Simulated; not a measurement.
# CH5BOSi: the cost of one run

Computed with the Python package of the program. Level of theory: CAM-B3LYP/cc-pVTZ.

## (1) The structure

Bond lengths: B1–C2 1.522 Å, C2–O3 1.378 Å, C2–Si4 1.825 Å, O3–Si4 1.763 Å, B1–H5 1.241 Å, B1–H6 1.192 Å, C2–H7 1.139 Å, Si4–H8 1.500 Å, Si4–H9 1.411 Å. Angles (14 of 16 angles, heavy atoms first): B1–C2–O3 110.1°, B1–C2–Si4 116.7°, O3–C2–Si4 65.1°, C2–O3–Si4 69.8°, C2–Si4–O3 45.1°, B1–C2–H7 121.7°, O3–C2–H7 112.5°, Si4–C2–H7 116.4°, C2–B1–H5 120.5°, C2–B1–H6 124.7°, C2–Si4–H8 115.0°, C2–Si4–H9 121.7°, O3–Si4–H8 104.4°, O3–Si4–H9 113.8°.

Input file ch5bosi.xyz:

```xyz
9

B    -0.83550    1.18000    0.11180
C     0.48790    0.45150   -0.07120
O     0.45730   -0.30610   -1.22210
Si    0.47560   -1.35410    0.19610
H    -1.22850    1.99420   -0.73760
H    -1.53850    1.08080    1.06920
H     1.48620    0.97910    0.07780
H    -0.88660   -1.98220    0.21350
H     1.67070   -2.08950    0.34540
```

## (2) The code

run_tae.py reads:

```python
from collections import Counter

import dft as az

BASIS_SET = 'cc-pVTZ'
FUNCTIONAL = 'CAM-B3LYP'


def energy(molecule, charge=0, unpaired=0):
    calc = molecule.calculation().basis(gaussian=BASIS_SET).functional(FUNCTIONAL).accuracy('high')
    if charge:
        calc = calc.charge(charge)
    if unpaired:
        calc = calc.spin('collinear', total=unpaired)
    report = calc.run().report
    if report['published_state_doubts']:
        print('  doubts:', report['published_state_doubts'])
    return report['free_energy_ev']


def main() -> None:
    system = az.Crystal.molecule_from_extxyz('ch5bosi.xyz')

    unpaired = {'B': 1, 'C': 2, 'O': 2, 'Si': 2, 'H': 1}
    counts = Counter(site.symbol for site in system.cartesian_sites)
    atom_energy = {s: energy(az.Crystal.molecule().atom(s, (0, 0, 0)), 0, unpaired[s]) for s in counts}
    whole = energy(system, 0, 0)
    for s, e in atom_energy.items():
        print(f'{s:2s} x{counts[s]}  {e:14.5f} eV')
    print(f'CH5BOSi: {whole:.5f} eV')
    split = sum(counts[s] * e for s, e in atom_energy.items()) - whole
    print(f'atomisation energy (no zero-point term): {split:.3f} eV, {split / sum(counts.values()):.3f} eV an atom')


if __name__ == '__main__':
    main()
```

## (3) What the engine is handed

The package turns the script's settings into the engine's input (first run):

```yaml
crystal:
  periodic: [false, false, false]
  atoms:
    - { symbol: B, position_ang: [0.0, 0.0, 0.0] }
accuracy: high
basis:
  gaussian:
    orbitals: cc-pVTZ
hamiltonian:
  xc: cam_b3lyp
magnetization:
  spin_polarized: true
  initial_magnetization: 1.0
```

## (4) Running it

Command:

```console
$ python run_tae.py
```

**Question.** How long does this script take on 1 thread of Arm Neoverse V2, shared host, and how much memory does it need?

About 30 s, with a peak of 1.2 GiB.
